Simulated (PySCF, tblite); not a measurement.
# CH₃P: metal-cation adducts, NMR shifts, part 2 of 3

tblite 0.8.0 and PySCF 2.14.0. Atoms count from 0.

## (14) Optimising the geometry at PBE0-D3(BJ)/def2-SVP

This step treats CH₃KP+, `C=P.[K+]`.

The job: settings as JSON, then the geometry in Å.

```
{"job": {"xc": "PBE0", "basis": "def2-SVP", "d3": "d3bj", "grid": 1, "kind": "geom"}, "charge": 1, "multiplicity": 1}
C     -0.650882     0.149343    -0.407503
P      0.414528     0.032200     0.851265
H     -1.706915    -0.004661    -0.254068
H     -0.337429     0.380459    -1.413784
H      1.619154     0.299659     0.201705
K     -0.352180    -0.624236     3.780983
```

Standard output:

```text
step   0  E = -980.42182300  max force = 0.012067
step   1  E = -980.42372783  max force = 0.002512
step   2  E = -980.42379908  max force = 0.000491
step   3  E = -980.42380780  max force = 0.000199
optimisation converged
```

Run time: 3 s. Hardware: 1 thread of AMD EPYC 9B45, shared host.

The steps of the relaxation:

```csv
step,energy from step 0 (eV),largest force component (eV/Å)
0,0.0000,0.6205
1,-0.0518,0.1292
2,-0.0538,0.0252
3,-0.0540,0.0102
```

Close pairs (by a distance rule), those that changed most:

```csv
bond,before (Å),after (Å),change (Å)
P1–K5,3.099,3.308,+0.209
P1–H4,1.394,1.424,+0.030
C0–H2,1.078,1.095,+0.017
C0–H3,1.079,1.095,+0.016
C0–P1,1.653,1.662,+0.009
```

The next job starts from the end point, and lists it.

```csv
at the end point,value
point group (found at 0.08 Å tolerance),Cs
"rotational constants (GHz, main isotopes)","28.243, 1.674, 1.580"
```

## (15) Harmonic vibrations (CH3KP+): PBE0-D3(BJ)/def2-SVP

The job: settings as JSON, then the geometry in Å.

```
{"job": {"xc": "PBE0", "basis": "def2-SVP", "d3": "d3bj", "grid": 2, "kind": "hessian"}, "charge": 1, "multiplicity": 1}
C     -0.663143     0.145065    -0.457927
P      0.388740     0.054807     0.825807
H     -1.735077    -0.019233    -0.305712
H     -0.352520     0.365931    -1.484373
H      1.634957     0.325425     0.191135
K     -0.286471    -0.638828     3.989175
```

Standard output:

```text
coarse grid: 6984 points
cycle   1  E = -980.3783689921  dE =  1.302e-01  |g| = 1.781e-01  |ddm| = 2.382e+00
cycle   2  E = -980.3559786577  dE =  2.239e-02  |g| = 3.173e-01  |ddm| = 4.902e-01
cycle   3  E = -980.3885139378  dE = -3.254e-02  |g| = 3.008e-02  |ddm| = 3.323e-01
cycle   4  E = -980.3887996369  dE = -2.857e-04  |g| = 9.679e-03  |ddm| = 5.003e-02
cycle   5  E = -980.3888308904  dE = -3.125e-05  |g| = 7.368e-04  |ddm| = 1.445e-02
cycle   6  E = -980.3888310683  dE = -1.779e-07  |g| = 1.981e-04  |ddm| = 1.290e-03
final grid: 51928 points
cycle   7  E = -980.4238256820  dE = -2.979e-06  |g| = 5.378e-03  |ddm| = 1.565e-02
cycle   8  E = -980.4237977917  dE =  2.789e-05  |g| = 1.079e-02  |ddm| = 1.454e-02
cycle   9  E = -980.4238343019  dE = -3.651e-05  |g| = 3.208e-04  |ddm| = 1.057e-02
cycle  10  E = -980.4238343487  dE = -4.676e-08  |g| = 5.733e-05  |ddm| = 5.995e-04
cycle  11  E = -980.4238343497  dE = -1.017e-09  |g| = 2.004e-05  |ddm| = 8.029e-05
cycle  12  E = -980.4238343498  dE = -1.255e-10  |g| = 3.206e-06  |ddm| = 2.561e-05
cycle  13  E = -980.4238343498  dE = -5.912e-12  |g| = 7.315e-07  |ddm| = 3.730e-06
converged SCF energy = -980.4238343498

mode    cm-1
  1      74.0
  2     121.7
  3     127.1
  4     740.2
  5     847.7
  6     929.7
  7    1009.3
  8    1036.0
  9    1422.9
 10    2439.9
 11    3168.1
 12    3280.4
ZPE 90.899  H(298)-E 107.246  G(298)-E 13.611 kJ/mol  S 314.05 J/(mol K)
```

It took 15 s on 1 thread of AMD EPYC 9B45, shared host; peak memory 1 GiB.

Zero-point energy 90.90 kJ/mol (xTB gave 87.28).

## (16) Single point (CH3KP+): wB97X-D3(BJ)/def2-TZVP

Geometry: PBE0-D3(BJ)/def2-SVP.

The job: settings as JSON, then the geometry in Å.

```
{"job": {"kind": "sp", "xc": "wB97X", "basis": "def2-TZVP", "d3": "d3bj", "grid": 2}, "charge": 1, "multiplicity": 1}
C     -0.663143     0.145065    -0.457927
P      0.388740     0.054807     0.825807
H     -1.735077    -0.019233    -0.305712
H     -0.352520     0.365931    -1.484373
H      1.634957     0.325425     0.191135
K     -0.286471    -0.638828     3.989175
```

Standard output:

```text
coarse grid: 6984 points
cycle   1  E = -981.0417296560  dE =  1.068e-01  |g| = 1.556e-01  |ddm| = 1.758e+00
cycle   2  E = -981.0513394823  dE = -9.610e-03  |g| = 5.493e-02  |ddm| = 2.439e-01
cycle   3  E = -981.0520859896  dE = -7.465e-04  |g| = 2.666e-02  |ddm| = 7.808e-02
cycle   4  E = -981.0523088041  dE = -2.228e-04  |g| = 1.291e-02  |ddm| = 3.317e-02
cycle   5  E = -981.0523539823  dE = -4.518e-05  |g| = 1.336e-03  |ddm| = 1.403e-02
cycle   6  E = -981.0523555555  dE = -1.573e-06  |g| = 5.119e-04  |ddm| = 3.811e-03
final grid: 51928 points
cycle   7  E = -981.0480405281  dE = -1.274e-05  |g| = 2.245e-03  |ddm| = 1.712e-02
cycle   8  E = -981.0480407464  dE = -2.183e-07  |g| = 2.415e-03  |ddm| = 2.831e-03
cycle   9  E = -981.0480421298  dE = -1.383e-06  |g| = 1.925e-04  |ddm| = 1.522e-03
cycle  10  E = -981.0480421602  dE = -3.045e-08  |g| = 1.132e-04  |ddm| = 4.277e-04
cycle  11  E = -981.0480421672  dE = -6.968e-09  |g| = 3.680e-05  |ddm| = 1.645e-04
converged SCF energy = -981.0480421672
```

Run time: 1.4 s. Hardware: 1 thread of AMD EPYC 9B45, shared host; peak memory 0.5 GiB.

## (17) Relaxing the molecule with GFN2-xTB

This step treats CH3LiP+, `C=P.[Li+]`.

The job: settings as JSON, then the geometry in Å.

```
{"job": {"kind": "relax", "xc": "GFN2-xTB", "basis": "xTB"}, "charge": 1, "multiplicity": 1}
C     -0.523000    -0.031800    -0.013400
P      0.933200    -0.775300     0.007000
H     -1.432700    -0.642600     0.016300
H     -0.699400     1.071300    -0.074100
H      1.759400     0.391400    -0.004000
Li    -0.464900    -0.247000     2.080400
```

Standard output:

```text
step      E/eV     max force
  0    -163.32622    2.704
  1    -163.39277    1.082
  2    -163.41031    0.587
  3    -163.43713    0.644
  4    -163.45582    0.735
  5    -163.47166    0.467
  6    -163.47776    0.275
  7    -163.48222    0.309
  8    -163.48703    0.357
  9    -163.49291    0.283
 10    -163.49661    0.160
 11    -163.49769    0.076
 12    -163.49799    0.060
 13    -163.49842    0.076
 14    -163.49934    0.145
 15    -163.50150    0.248
 16    -163.50613    0.348
 17    -163.51027    0.490
 18    -163.51416    0.330
 19    -163.52108    0.247
 20    -163.52413    0.252
 21    -163.53104    0.312
 22    -163.53202    0.256
 23    -163.53455    0.161
 24    -163.53661    0.160
 25    -163.53980    0.233
 26    -163.54481    0.318
 27    -163.55067    0.286
 28    -163.55599    0.202
 29    -163.55797    0.282
 30    -163.56002    0.306
 31    -163.56352    0.167
 32    -163.56630    0.194
 33    -163.58656    0.688
 34    -163.60625    0.602
 35    -163.63075    0.924
 36    -163.66749    0.228
 37    -163.67383    0.441
 38    -163.68354    0.193
 39    -163.68816    0.242
 40    -163.69430    0.272
 41    -163.69949    0.291
 42    -163.70564    0.294
 43    -163.71030    0.265
 44    -163.71265    0.325
 45    -163.71484    0.261
 46    -163.71944    0.195
 47    -163.72525    0.297
 48    -163.72862    0.217
 49    -163.73249    0.161
 50    -163.73675    0.245
 51    -163.74076    0.299
 52    -163.74396    0.257
 53    -163.74631    0.161
 54    -163.74809    0.162
 55    -163.74962    0.207
 56    -163.75138    0.212
 57    -163.75298    0.095
 58    -163.75316    0.020
 59    -163.75319    0.011
 60    -163.75319    0.007
```

The steps of the relaxation: (not every step is listed)

```csv
step,energy from step 0 (eV),largest force (eV/Å)
0,0.0000,2.7043
1,-0.0666,1.0815
2,-0.0841,0.5869
3,-0.1109,0.6437
4,-0.1296,0.7352
5,-0.1454,0.4670
6,-0.1515,0.2746
7,-0.1560,0.3095
8,-0.1608,0.3573
12,-0.1718,0.0598
16,-0.1799,0.3475
20,-0.1979,0.2522
24,-0.2104,0.1602
28,-0.2298,0.2016
32,-0.2401,0.1943
36,-0.3413,0.2280
40,-0.3681,0.2717
44,-0.3864,0.3246
48,-0.4024,0.2173
52,-0.4177,0.2573
55,-0.4234,0.2071
56,-0.4252,0.2122
57,-0.4268,0.0949
58,-0.4269,0.0197
59,-0.4270,0.0111
60,-0.4270,0.0068
```

Close pairs (by a distance rule), those that changed most:

```csv
bond,before (Å),after (Å),change (Å)
C0–Li5,2.106,3.664,+1.558
P1–Li5,2.556,2.425,-0.130
C0–H3,1.119,1.079,-0.039
P1–H4,1.430,1.394,-0.036
C0–P1,1.635,1.656,+0.021
C0–H2,1.096,1.079,-0.017
```

The next job starts from the end point, and lists it.

## (18) Harmonic vibrations with GFN2-xTB

The job: settings as JSON, then the geometry in Å.

```
{"job": {"kind": "ir", "xc": "GFN2-xTB", "basis": "xTB"}, "charge": 1, "multiplicity": 1}
C     -0.672866     0.282836    -0.295290
P      0.527779    -0.241955     0.717980
H     -1.712755     0.191295    -0.022408
H     -0.470342     0.734395    -1.254656
H      1.662393     0.072491    -0.027577
Li     0.238345    -1.273021     2.894198
```

Standard output:

```text
mode    cm-1     km/mol
  1      90.9     43.02
  2     173.9     50.40
  3     357.5    106.32
  4     744.0     11.03
  5     769.7      0.73
  6     834.9     43.53
  7     957.3     11.02
  8    1112.4      1.11
  9    1374.6      2.57
 10    2305.5     36.24
 11    3061.1     26.52
 12    3097.1      1.76
ZPE 88.997  H(298)-E 104.259  G(298)-E 19.107 kJ/mol  S 285.60 J/(mol K)
```

The strongest bands and the atoms that carry them (share of the mass-weighted mode):

```csv
cm⁻¹,km/mol,atoms
91,43.0,"Li5 39 %, P1 25 %, C0 22 %"
174,50.4,"H4 34 %, H3 23 %, P1 15 %, H2 15 %"
358,106.3,"Li5 84 %, P1 13 %"
744,11.0,"H3 59 %, H4 30 %"
835,43.5,"H2 61 %, C0 15 %, H4 15 %"
957,11.0,"H4 48 %, H3 18 %, C0 15 %, H2 13 %"
2306,36.2,H4 97 %
3061,26.5,"H3 58 %, H2 37 %"
```

## (19) Relaxing the molecule at PBE0-D3(BJ)/def2-SVP

This step treats CH₃LiP+, `C=P.[Li+]`.

Settings changed since step 18:

```diff
@@ -1,2 +1,2 @@
-{"job": {"kind": "ir", "xc": "GFN2-xTB", "basis": "xTB"}, "charge": 1, "multiplicity": 1}
+{"job": {"xc": "PBE0", "basis": "def2-SVP", "d3": "d3bj", "grid": 1, "kind": "geom"}, "charge": 1, "multiplicity": 1}
 C     -0.672866     0.282836    -0.295290
```

Standard output:

```text
step   0  E = -388.20143868  max force = 0.012492
step   1  E = -388.20254416  max force = 0.003617
step   2  E = -388.20261332  max force = 0.000502
step   3  E = -388.20261911  max force = 0.000324
optimisation converged
```

It took 1.7 s on 1 thread of AMD EPYC 9B45, shared host.

Step by step:

```csv
step,energy from step 0 (eV),largest force component (eV/Å)
0,0.0000,0.6424
1,-0.0301,0.1860
2,-0.0320,0.0258
3,-0.0321,0.0167
```

Distances of close pairs at the start and the end, largest changes first:

```csv
bond,before (Å),after (Å),change (Å)
P1–Li5,2.425,2.471,+0.046
P1–H4,1.394,1.419,+0.025
C0–H2,1.079,1.095,+0.016
C0–H3,1.079,1.095,+0.015
C0–P1,1.656,1.658,+0.002
```

The final coordinates are the input of the step that follows.

```csv
at the end point,value
point group (found at 0.08 Å tolerance),Cs
"rotational constants (GHz, main isotopes)","35.386, 7.305, 6.055"
```

## (20) Harmonic vibrations (CH₃LiP+): PBE0-D3(BJ)/def2-SVP

The job: settings as JSON, then the geometry in Å.

```
{"job": {"xc": "PBE0", "basis": "def2-SVP", "d3": "d3bj", "grid": 2, "kind": "hessian"}, "charge": 1, "multiplicity": 1}
C     -0.695579     0.278382    -0.314797
P      0.511415    -0.222666     0.705560
H     -1.747718     0.175740    -0.029474
H     -0.496064     0.724797    -1.294419
H      1.710729     0.065750     0.004837
Li     0.287153    -1.257483     2.938690
```

Standard output:

```text
coarse grid: 5648 points
cycle   1  E = -388.1518377769  dE =  2.249e-01  |g| = 1.650e-01  |ddm| = 2.259e+00
cycle   2  E = -388.1313897196  dE =  2.045e-02  |g| = 3.022e-01  |ddm| = 4.852e-01
cycle   3  E = -388.1616472855  dE = -3.026e-02  |g| = 1.933e-02  |ddm| = 3.150e-01
cycle   4  E = -388.1617602962  dE = -1.130e-04  |g| = 5.987e-03  |ddm| = 2.600e-02
cycle   5  E = -388.1617714074  dE = -1.111e-05  |g| = 6.974e-04  |ddm| = 8.096e-03
cycle   6  E = -388.1617715761  dE = -1.687e-07  |g| = 1.795e-04  |ddm| = 1.275e-03
final grid: 50104 points
cycle   7  E = -388.2026186081  dE = -1.850e-05  |g| = 5.409e-03  |ddm| = 1.880e-02
cycle   8  E = -388.2025910577  dE =  2.755e-05  |g| = 1.075e-02  |ddm| = 1.504e-02
cycle   9  E = -388.2026275881  dE = -3.653e-05  |g| = 4.536e-04  |ddm| = 1.055e-02
cycle  10  E = -388.2026276684  dE = -8.030e-08  |g| = 9.611e-05  |ddm| = 7.435e-04
cycle  11  E = -388.2026276711  dE = -2.660e-09  |g| = 3.520e-05  |ddm| = 1.180e-04
cycle  12  E = -388.2026276715  dE = -4.271e-10  |g| = 4.481e-06  |ddm| = 4.683e-05
cycle  13  E = -388.2026276715  dE = -4.945e-12  |g| = 1.238e-06  |ddm| = 5.100e-06
converged SCF energy = -388.2026276715

mode    cm-1
  1     148.0
  2     181.9
  3     363.6
  4     741.0
  5     828.0
  6     937.3
  7    1003.8
  8    1040.3
  9    1417.1
 10    2479.2
 11    3172.7
 12    3288.5
ZPE 93.317  H(298)-E 108.149  G(298)-E 23.915 kJ/mol  S 282.52 J/(mol K)
```

Wall time 8.1 s (1 thread of AMD EPYC 9B45, shared host); peak memory 0.78 GiB.

Zero-point energy 93.32 kJ/mol (xTB gave 89.00).

## (21) Single point (CH3LiP+): wB97X-D3(BJ)/def2-TZVP

Geometry: PBE0-D3(BJ)/def2-SVP.

The job: settings as JSON, then the geometry in Å.

```
{"job": {"kind": "sp", "xc": "wB97X", "basis": "def2-TZVP", "d3": "d3bj", "grid": 2}, "charge": 1, "multiplicity": 1}
C     -0.695579     0.278382    -0.314797
P      0.511415    -0.222666     0.705560
H     -1.747718     0.175740    -0.029474
H     -0.496064     0.724797    -1.294419
H      1.710729     0.065750     0.004837
Li     0.287153    -1.257483     2.938690
```

Standard output:

```text
coarse grid: 5648 points
cycle   1  E = -388.5977534791  dE =  2.178e-01  |g| = 1.794e-01  |ddm| = 1.676e+00
cycle   2  E = -388.6120231213  dE = -1.427e-02  |g| = 7.232e-02  |ddm| = 2.762e-01
cycle   3  E = -388.6133584279  dE = -1.335e-03  |g| = 2.703e-02  |ddm| = 9.095e-02
cycle   4  E = -388.6136259105  dE = -2.675e-04  |g| = 1.438e-02  |ddm| = 4.476e-02
cycle   5  E = -388.6136841835  dE = -5.827e-05  |g| = 2.200e-03  |ddm| = 1.390e-02
cycle   6  E = -388.6136875420  dE = -3.358e-06  |g| = 5.296e-04  |ddm| = 5.165e-03
final grid: 50104 points
cycle   7  E = -388.6128679177  dE = -2.568e-05  |g| = 2.670e-03  |ddm| = 1.954e-02
cycle   8  E = -388.6128687121  dE = -7.944e-07  |g| = 2.644e-03  |ddm| = 3.304e-03
cycle   9  E = -388.6128703394  dE = -1.627e-06  |g| = 2.678e-04  |ddm| = 1.730e-03
cycle  10  E = -388.6128704015  dE = -6.216e-08  |g| = 1.618e-04  |ddm| = 5.362e-04
cycle  11  E = -388.6128704136  dE = -1.208e-08  |g| = 4.793e-05  |ddm| = 1.851e-04
cycle  12  E = -388.6128704158  dE = -2.226e-09  |g| = 1.176e-05  |ddm| = 1.149e-04
converged SCF energy = -388.6128704158
```

Run time: 0.92 s. Hardware: 1 thread of AMD EPYC 9B45, shared host.

## (22) Metal-cation adducts: wB97X-D3(BJ)/def2-TZVP

This step combines the energies above: geometries from PBE0-D3(BJ)/def2-SVP, zero-point and thermal terms from PBE0-D3(BJ)/def2-SVP.

The job: settings as JSON, then the geometry in Å.

```
{"job": {"kind": "mc", "partners": ["Ca2+", "K+", "Li+"], "geom": {"xc": "PBE0", "basis": "def2-SVP", "d3": "d3bj", "grid": 1}, "hess": 1, "level": {"xc": "wB97X", "basis": "def2-TZVP", "d3": "d3bj"}}, "charge": 0, "multiplicity": 1}
C     -0.539268    -0.025707    -0.008096
P      0.943887    -0.783934     0.030026
H     -1.450100    -0.635029     0.013139
H     -0.696949     1.056727    -0.053533
H      1.762634     0.395289    -0.015355
```

Output (the driver's rows laid out field by field):

```text
metal-cation adducts, wB97X-D3(BJ)/def2-TZVP // PBE0-D3(BJ)/def2-SVP

row 1
  formula                 CH3CaP
  charge                  2
  multiplicity            1
  smiles                  C=P.[Ca+2]
  kept                    yes
  pieces                  1
  point_group             Cs
  partner                 Ca2+
  start_atom              0
  bound_to                1 P 2.826
  nearest                 1 P 2.826
  parent_bonds_kept       yes
  electronic              265.02
  enthalpy                263.23
  free_energy             235.23
  partner_charge          1.857

row 2
  formula                 CH3KP
  charge                  1
  multiplicity            1
  smiles                  C=P.[K+]
  kept                    yes
  pieces                  1
  point_group             Cs
  partner                 K+
  start_atom              0
  bound_to                1 P 3.308
  nearest                 1 P 3.308
  parent_bonds_kept       yes
  electronic              58.1
  enthalpy                56.14
  free_energy             31.38

row 3
  formula                 CH3LiP
  charge                  1
  multiplicity            1
  smiles                  C=P.[Li+]
  kept                    yes
  pieces                  1
  point_group             Cs
  partner                 Li+
  start_atom              0
  bound_to                1 P 2.471
  nearest                 1 P 2.471
  parent_bonds_kept       yes
  electronic              119.54
  enthalpy                116.68
  free_energy             88.89
  partner_charge          0.864
```

Run time: 60 s. Hardware: 1 thread of AMD EPYC 9B45, shared host.

Some single points behind these values are not shown above.

Energy given off on binding (kJ/mol, gas phase, 298 K for the thermal columns):

```csv
partner,nearest atom,electronic,enthalpy,free energy
Ca2+,"P1, 2.83 Å",265.0,263.2,235.2
K+,"P1, 3.31 Å",58.1,56.1,31.4
Li+,"P1, 2.47 Å",119.5,116.7,88.9
```

## (23) NMR shifts: GIAO PBE0/pcSseg-1

The job: settings as JSON, then the geometry in Å.

```
{"job": {"kind": "nmr", "xc": "PBE0", "basis": "pcSseg-1", "pop": false}, "charge": 0, "multiplicity": 1}
C     -0.539268    -0.025707    -0.008096
P      0.943887    -0.783934     0.030026
H     -1.450100    -0.635029     0.013139
H     -0.696949     1.056727    -0.053533
H      1.762634     0.395289    -0.015355
```

Method: GIAO PBE0/pcSseg-1 NMR shielding, non-relativistic, gas phase.

Standard output:

```text
coarse grid: 4576 points
cycle   1  E = -380.9911643038  dE = -1.066e-02  |g| = 2.154e-01  |ddm| = 1.977e+00
cycle   2  E = -380.9689936373  dE =  2.217e-02  |g| = 3.368e-01  |ddm| = 4.269e-01
cycle   3  E = -381.0022579699  dE = -3.326e-02  |g| = 5.930e-02  |ddm| = 3.322e-01
cycle   4  E = -381.0034710009  dE = -1.213e-03  |g| = 1.090e-02  |ddm| = 8.540e-02
cycle   5  E = -381.0034999763  dE = -2.898e-05  |g| = 1.500e-03  |ddm| = 1.443e-02
cycle   6  E = -381.0035005289  dE = -5.527e-07  |g| = 1.980e-04  |ddm| = 2.141e-03
final grid: 39256 points
cycle   7  E = -381.0159199040  dE = -3.153e-06  |g| = 5.532e-03  |ddm| = 1.119e-02
cycle   8  E = -381.0158925243  dE =  2.738e-05  |g| = 1.098e-02  |ddm| = 1.320e-02
cycle   9  E = -381.0159285478  dE = -3.602e-05  |g| = 3.000e-04  |ddm| = 9.798e-03
cycle  10  E = -381.0159285875  dE = -3.975e-08  |g| = 7.088e-05  |ddm| = 6.106e-04
cycle  11  E = -381.0159285890  dE = -1.520e-09  |g| = 2.128e-05  |ddm| = 9.819e-05
cycle  12  E = -381.0159285892  dE = -1.244e-10  |g| = 3.500e-06  |ddm| = 2.071e-05
converged SCF energy = -381.0159285892

GIAO shielding tensors (ppm)
atom      isotropic    diamagn.    paramagn.     s11        s22        s33       span
  0 C      -12.293     259.754    -272.046   -231.707     13.988    180.841    412.548
  1 P       43.565     966.343    -922.778   -450.621    101.760    479.557    930.178
  2 H       22.582      30.358      -7.776     14.789     25.113     27.845     13.056
  3 H       22.448      31.068      -8.619     14.208     23.696     29.442     15.234
  4 H       24.393      29.219      -4.826     23.564     23.570     26.045      2.480
```

Wall time 0.62 s (1 thread of AMD EPYC 9B45, shared host).

The references, computed at this level on geometries of the same kind, shield at (ppm): 1H TMS 31.27, 13C TMS 184.4, 31P H3PO4 310.1. Their shielding less the atom's gives the shift. The references are single molecules in the gas phase, so shifts against H2O, NH3, PH3, H3PO4 or CFCl3 are not on the usual liquid scales and can be off by tens of ppm.

```csv
atoms,environment,σ (ppm),δ (ppm),δ scaled to CDCl3
C0,carbon double-bonded to a heavier main-group atom,-12.3,196.7,190.5
H3,hydrogen on a carbon double-bonded to a heavier main-group atom,22.45,8.82,8.57
H2,hydrogen on a carbon double-bonded to a heavier main-group atom,22.58,8.68,8.45
H4,hydrogen on a phosphorus bonded to C,24.39,6.87,–
P1,"phosphorus bonded to C, H",43.6,266.6,–
```

The scaled column applies a straight-line fit of computed shieldings to shifts measured in CDCl3 (root-mean-square error 0.21 ppm for H, 2.0 ppm for C).

[end of part 2 of 3]
